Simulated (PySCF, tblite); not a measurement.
# C₄H₇BN₂: geometry, infrared bands and NMR shifts

Wanted: the infrared bands and NMR shifts of C₄H₇BN₂ (`[BH3-][N+]#C[C@H](C)C#N`), by calculation.

Computed with tblite 0.8.0 and PySCF 2.14.0, with density-fitted response routines of our own, on a single molecule in the gas phase. Atoms are numbered from 0 throughout.

### Step 1. Starting geometry

14 atoms, charge 0, multiplicity 1; geometry from: force field or distance geometry start.

Bonds of the start (Å): B0–N1 1.52, N1–C2 1.14, C2–C3 1.48, C3–C4 1.51, C3–C5 1.46, C5–N6 1.17, B0–H7 1.17, B0–H8 1.19, B0–H9 1.18, C3–H10 1.10, C4–H11 1.11, C4–H12 1.10, C4–H13 1.10.

### Step 2. Optimising the geometry with GFN2-xTB

What the job is given:

```
{"job": {"kind": "relax", "xc": "GFN2-xTB", "basis": "xTB"}, "charge": 0, "multiplicity": 1}
B      2.856900    -0.337900     0.459100
N      1.363300    -0.083100     0.548400
C      0.238000     0.110800     0.621000
C     -1.216300     0.400700     0.676200
C     -1.923400    -0.729200    -0.023700
C     -1.538800     1.684500     0.055600
N     -1.775800     2.717400    -0.444200
H      3.065100    -1.120500    -0.391800
H      3.429200     0.663800     0.171600
H      3.207900    -0.698800     1.527400
H     -1.510500     0.414900     1.731100
H     -2.643800    -0.291200    -0.743000
H     -1.176300    -1.285300    -0.610900
H     -2.376200    -1.446600     0.681000
```

Launch:

```
OMP_NUM_THREADS=1 python probes_run.py task.json out
```

The driver reads the jobs from task.json and runs them one after another.

The log of the run:

```text
step      E/eV     max force
  0    -520.40569    3.704
  1    -520.08954   12.295
  2    -520.54068    1.945
  3    -520.49847    4.939
  4    -520.60198    0.422
  5    -520.63145    0.553
  6    -520.67833    0.769
  7    -520.68504    0.311
  8    -520.68972    0.223
  9    -520.69269    0.342
 10    -520.69666    0.271
 11    -520.69850    0.156
 12    -520.69953    0.097
 13    -520.70014    0.122
 14    -520.70073    0.076
 15    -520.70133    0.084
 16    -520.70192    0.079
 17    -520.70247    0.099
 18    -520.70306    0.072
 19    -520.70380    0.070
 20    -520.70476    0.091
 21    -520.70591    0.136
 22    -520.70713    0.123
 23    -520.70828    0.085
 24    -520.70933    0.082
 25    -520.71051    0.103
 26    -520.71211    0.121
 27    -520.71419    0.117
 28    -520.71629    0.149
 29    -520.71849    0.161
 30    -520.72158    0.130
 31    -520.72428    0.171
 32    -520.72569    0.257
 33    -520.72843    0.168
 34    -520.73075    0.124
 35    -520.73671    0.213
 36    -520.74013    0.209
 37    -520.74430    0.162
 38    -520.74831    0.166
 39    -520.75178    0.228
 40    -520.75323    0.316
 41    -520.75832    0.170
 42    -520.76147    0.126
 43    -520.76440    0.136
 44    -520.76554    0.102
 45    -520.76694    0.076
 46    -520.76730    0.054
 47    -520.76749    0.049
 48    -520.76771    0.047
 49    -520.76815    0.071
 50    -520.76878    0.083
 51    -520.76955    0.111
 52    -520.77027    0.094
 53    -520.77096    0.086
 54    -520.77179    0.100
 55    -520.77274    0.094
 56    -520.77342    0.072
 57    -520.77377    0.044
 58    -520.77402    0.047
 59    -520.77430    0.059
 60    -520.77464    0.072
 61    -520.77502    0.064
 62    -520.77541    0.070
 63    -520.77586    0.079
 64    -520.77635    0.090
 65    -520.77684    0.070
 66    -520.77716    0.050
 67    -520.77748    0.069
 68    -520.77780    0.096
 69    -520.77817    0.087
 70    -520.77841    0.045
 71    -520.77854    0.027
 72    -520.77862    0.035
 73    -520.77873    0.050
 74    -520.77884    0.047
 75    -520.77893    0.031
 76    -520.77898    0.023
 77    -520.77902    0.021
 78    -520.77906    0.023
 79    -520.77910    0.023
 80    -520.77914    0.013
 81    -520.77918    0.016
 82    -520.77923    0.024
 83    -520.77927    0.023
 84    -520.77929    0.014
 85    -520.77930    0.007
```

Relaxation path: (not every step is listed) (the energy doesn't fall at every step)

| step | energy from step 0 (eV) | largest force (eV/Å) |
| --- | --- | --- |
| 0 | 0.0000 | 3.7041 |
| 1 | 0.3161 | 12.2954 |
| 2 | -0.1350 | 1.9452 |
| 3 | -0.0928 | 4.9389 |
| 4 | -0.1963 | 0.4217 |
| 5 | -0.2258 | 0.5528 |
| 6 | -0.2726 | 0.7689 |
| 7 | -0.2793 | 0.3114 |
| 8 | -0.2840 | 0.2230 |
| 15 | -0.2956 | 0.0842 |
| 22 | -0.3014 | 0.1232 |
| 29 | -0.3128 | 0.1615 |
| 36 | -0.3344 | 0.2095 |
| 43 | -0.3587 | 0.1360 |
| 50 | -0.3631 | 0.0833 |
| 57 | -0.3681 | 0.0441 |
| 64 | -0.3707 | 0.0902 |
| 71 | -0.3728 | 0.0272 |
| 78 | -0.3734 | 0.0233 |
| 80 | -0.3734 | 0.0133 |
| 81 | -0.3735 | 0.0162 |
| 82 | -0.3735 | 0.0236 |
| 83 | -0.3736 | 0.0229 |
| 84 | -0.3736 | 0.0142 |
| 85 | -0.3736 | 0.0066 |

Distances of close pairs at the start and the end, largest changes first:

| bond | before (Å) | after (Å) | change (Å) |
| --- | --- | --- | --- |
| B0–N1 | 1.518 | 1.455 | -0.063 |
| C2–C3 | 1.484 | 1.446 | -0.038 |
| C3–C4 | 1.505 | 1.539 | +0.033 |
| C5–N6 | 1.172 | 1.141 | -0.031 |
| C4–H11 | 1.108 | 1.088 | -0.021 |
| B0–H7 | 1.175 | 1.191 | +0.017 |
| C4–H13 | 1.103 | 1.087 | -0.015 |
| C4–H12 | 1.101 | 1.088 | -0.013 |

The next job starts from the end point, and lists it.

### Step 3. Vibrational analysis with GFN2-xTB

What the job is given:

```
{"job": {"kind": "ir", "xc": "GFN2-xTB", "basis": "xTB"}, "charge": 0, "multiplicity": 1}
B      2.830754    -0.335828     0.543381
N      1.401931    -0.063025     0.570232
C      0.269901     0.143943     0.611984
C     -1.153335     0.401428     0.627500
C     -1.933494    -0.737105    -0.052336
C     -1.398284     1.658974    -0.061312
N     -1.601616     2.635754    -0.614614
H      2.984045    -1.167708    -0.295618
H      3.345138     0.702954     0.268948
H      3.108932    -0.717812     1.637417
H     -1.483240     0.514411     1.670517
H     -2.997702    -0.512838    -0.037765
H     -1.613516    -0.851564    -1.085650
H     -1.760194    -1.672058     0.475174
```

The log of the run:

```text
mode    cm-1     km/mol
  1     -16.3      0.35
  2      72.8      5.93
  3     107.1      3.67
  4     169.9      1.43
  5     183.6      1.21
  6     219.5      1.30
  7     237.2      1.18
  8     344.4      0.91
  9     433.0      1.06
 10     518.6      5.00
 11     544.5      3.74
 12     714.7     18.42
 13     841.3      7.26
 14     845.7      6.36
 15     874.4     19.14
 16     979.5    108.31
 17    1035.5     26.27
 18    1078.5     18.28
 19    1095.7     33.02
 20    1104.7     28.65
 21    1160.9      4.11
 22    1164.0      6.31
 23    1225.3      3.00
 24    1241.2     17.94
 25    1402.7      3.97
 26    1477.4      7.92
 27    1482.2      8.50
 28    2355.7    173.20
 29    2414.7    224.52
 30    2430.2    170.05
 31    2433.0    158.05
 32    2447.5    230.72
 33    2883.4      4.12
 34    3048.1     14.94
 35    3049.2     14.09
 36    3052.7      7.58
```

Which atoms move in the most intense modes:

| cm⁻¹ | km/mol | atoms |
| --- | --- | --- |
| 980 | 108.3 | H11 30 %, C4 14 % |
| 1096 | 33.0 | H8 28 %, H7 26 %, H9 25 %, B0 19 % |
| 1105 | 28.6 | H10 52 %, C3 10 % |
| 2356 | 173.2 | C2 56 %, N1 40 % |
| 2415 | 224.5 | C5 59 %, N6 40 % |
| 2430 | 170.1 | H9 66 %, H7 18 % |
| 2433 | 158.1 | H8 47 %, H7 42 % |
| 2448 | 230.7 | H8 38 %, H7 32 %, H9 25 % |

### Step 4. Nuclear shieldings: PBE0/pcSseg-1

The job, as its differences from that of step 3:

```diff
@@ -1,2 +1,2 @@
-{"job": {"kind": "ir", "xc": "GFN2-xTB", "basis": "xTB"}, "charge": 0, "multiplicity": 1}
+{"job": {"kind": "nmr", "xc": "PBE0", "basis": "pcSseg-1"}, "charge": 0, "multiplicity": 1}
 B      2.830754    -0.335828     0.543381
```

With the program's defaults for keys left out, this is: GIAO PBE0/pcSseg-1 NMR shielding, non-relativistic, gas phase.

The log of the run:

```text
coarse grid: 11896 points
cycle   1  E = -290.3630492424  dE =  1.041e+00  |g| = 6.846e-01  |ddm| = 3.311e+00
cycle   2  E = -289.8013046414  dE =  5.617e-01  |g| = 1.704e+00  |ddm| = 1.897e+00
cycle   3  E = -290.4935927520  dE = -6.923e-01  |g| = 1.190e-01  |ddm| = 1.315e+00
cycle   4  E = -290.4965871411  dE = -2.994e-03  |g| = 6.470e-02  |ddm| = 1.280e-01
cycle   5  E = -290.4974610942  dE = -8.740e-04  |g| = 1.316e-02  |ddm| = 4.716e-02
cycle   6  E = -290.4975080753  dE = -4.698e-05  |g| = 3.146e-03  |ddm| = 1.324e-02
cycle   7  E = -290.4975090689  dE = -9.937e-07  |g| = 2.337e-03  |ddm| = 3.042e-03
final grid: 115632 points
cycle   8  E = -290.5360115013  dE = -2.673e-05  |g| = 8.538e-03  |ddm| = 2.951e-02
cycle   9  E = -290.5359846501  dE =  2.685e-05  |g| = 1.422e-02  |ddm| = 1.399e-02
cycle  10  E = -290.5360274430  dE = -4.279e-05  |g| = 2.955e-03  |ddm| = 9.315e-03
cycle  11  E = -290.5360293661  dE = -1.923e-06  |g| = 2.731e-04  |ddm| = 2.059e-03
cycle  12  E = -290.5360293821  dE = -1.603e-08  |g| = 1.044e-04  |ddm| = 2.639e-04
cycle  13  E = -290.5360293827  dE = -5.842e-10  |g| = 9.193e-05  |ddm| = 1.112e-04
cycle  14  E = -290.5360293845  dE = -1.846e-09  |g| = 8.217e-06  |ddm| = 6.130e-05
cycle  15  E = -290.5360293845  dE = -1.455e-11  |g| = 1.727e-06  |ddm| = 8.952e-06
converged SCF energy = -290.5360293845

GIAO shielding tensors (ppm)
atom      isotropic    diamagn.    paramagn.     s11        s22        s33       span
  0 B      144.337     194.345     -50.009    132.186    132.511    168.313     36.127
  1 N       22.283     329.753    -307.470   -127.701   -122.442    316.991    444.692
  2 C       77.043     269.688    -192.645    -16.095     -7.802    255.025    271.120
  3 C      169.464     245.859     -76.395    159.336    170.641    178.414     19.078
  4 C      167.131     245.709     -78.578    153.240    161.372    186.781     33.540
  5 C       69.990     261.243    -191.253    -47.216    -37.637    294.824    342.040
  6 N      -43.593     338.531    -382.124   -216.777   -205.099    291.097    507.874
  7 H       29.790      30.724      -0.934     26.428     29.024     33.919      7.490
  8 H       29.693      30.123      -0.431     26.424     28.851     33.803      7.379
  9 H       29.772      29.630       0.143     26.474     28.874     33.969      7.495
 10 H       28.024      26.654       1.370     24.815     25.568     33.689      8.874
 11 H       29.946      27.131       2.815     25.684     27.526     36.628     10.944
 12 H       29.779      29.235       0.544     26.281     28.276     34.778      8.497
 13 H       30.044      28.630       1.414     25.762     27.824     36.547     10.785
```

It took 23 s on 1 thread of Arm Neoverse V1, shared host; peak memory 0.7 GiB.

The references, computed at this level on geometries of the same kind, shield at (ppm): 1H TMS 31.72, 13C TMS 186.9, 15N NH3 267.7, 11B BF3·OEt2 100.1. Their shielding less the atom's gives the shift. The references are single molecules in the gas phase, so shifts against H2O, NH3, PH3, H3PO4 or CFCl3 are not on the usual liquid scales and can be off by tens of ppm. Atoms listed in one row are averaged.

| atoms | environment | σ (ppm) | δ (ppm) | δ scaled to CDCl3 |
| --- | --- | --- | --- | --- |
| C5 | nitrile carbon | 70.0 | 116.9 | 112.2 |
| C2 | nitrilium-type carbon | 77.0 | 109.9 | 105.3 |
| C4 | methyl carbon | 167.1 | 19.8 | 17.4 |
| C3 | sp3 CH α to a nitrile | 169.5 | 17.5 | 15.1 |
| H10 | hydrogen on an sp3 CH α to a nitrile | 28.02 | 3.69 | 3.59 |
| H7, H8, H9 | hydrogen on a boron bonded to N | 29.75 | 1.97 | – |
| H11, H12, H13 | hydrogen on a methyl carbon | 29.92 | 1.79 | 1.80 |
| B0 | boron bonded to N, 3 H | 144.3 | -44.3 | – |
| N6 | nitrile nitrogen | -43.6 | 311.3 | – |
| N1 | donor nitrogen of a Lewis adduct | 22.3 | 245.4 | – |

The scaled column applies a straight-line fit of computed shieldings to shifts measured in CDCl3 (root-mean-square error 0.16 ppm for H, 1.9 ppm for C).

Charges from the same density, by scheme (e):

| atoms | Mulliken | IAO | Hirshfeld | ESP fit |
| --- | --- | --- | --- | --- |
| B0 | -0.12 | -0.42 | -0.10 | -0.19 |
| N1 | -0.24 | 0.07 | 0.02 | 0.04 |
| C2 | 0.35 | 0.19 | 0.17 | 0.12 |
| C3 | -0.31 | -0.16 | 0.04 | 0.20 |
| C4 | -0.19 | -0.40 | -0.09 | -0.38 |
| C5 | 0.15 | 0.14 | 0.10 | 0.26 |
| N6 | -0.20 | -0.20 | -0.19 | -0.39 |

Mayer bond orders: B0–N1 0.80, N1–C2 2.56, C2–C3 0.96, C3–C4 1.01, C3–C5 0.95, C5–N6 3.05.

### Step 5. Outcome

```
                                                              quantity                         value
                             strongest single infrared mode (GFN2-xTB)         2448 cm⁻¹, 231 km/mol
                                          zero-point energy (GFN2-xTB)                 63.9 kcal/mol
                                13C shifts against TMS (PBE0/pcSseg-1)  116.9, 109.9, 19.8, 17.5 ppm
1H shifts against TMS (PBE0/pcSseg-1, means over atoms taken as alike)          3.69, 1.97, 1.79 ppm
                           11B shifts against BF3·OEt2 (PBE0/pcSseg-1)                     -44.3 ppm
                                15N shifts against NH3 (PBE0/pcSseg-1)              311.3, 245.4 ppm
```

Over 85 steps the energy fell by 0.374 eV; of the close pairs, B0–N1 changed most, 1.518 to 1.455 Å. The lowest mode is slightly imaginary (16i cm⁻¹), a soft motion within the noise of the Hessian, so the minimum is not strictly shown. The strongest single mode, at 2448 cm⁻¹, is spread over several atoms, H8, H7, H9 among them. GFN2-xTB is a fitted tight-binding method: band positions and strengths are rough. Its intensities can rank the bands wrongly. C5 (nitrile carbon) lies farthest downfield among carbon, at 116.9 ppm; C≡N carbons fall here, among the sp2 signals but without a proton. At PBE0/pcSseg-1: The largest span, 508 ppm, is at N6, where the paramagnetic term is -382 ppm.
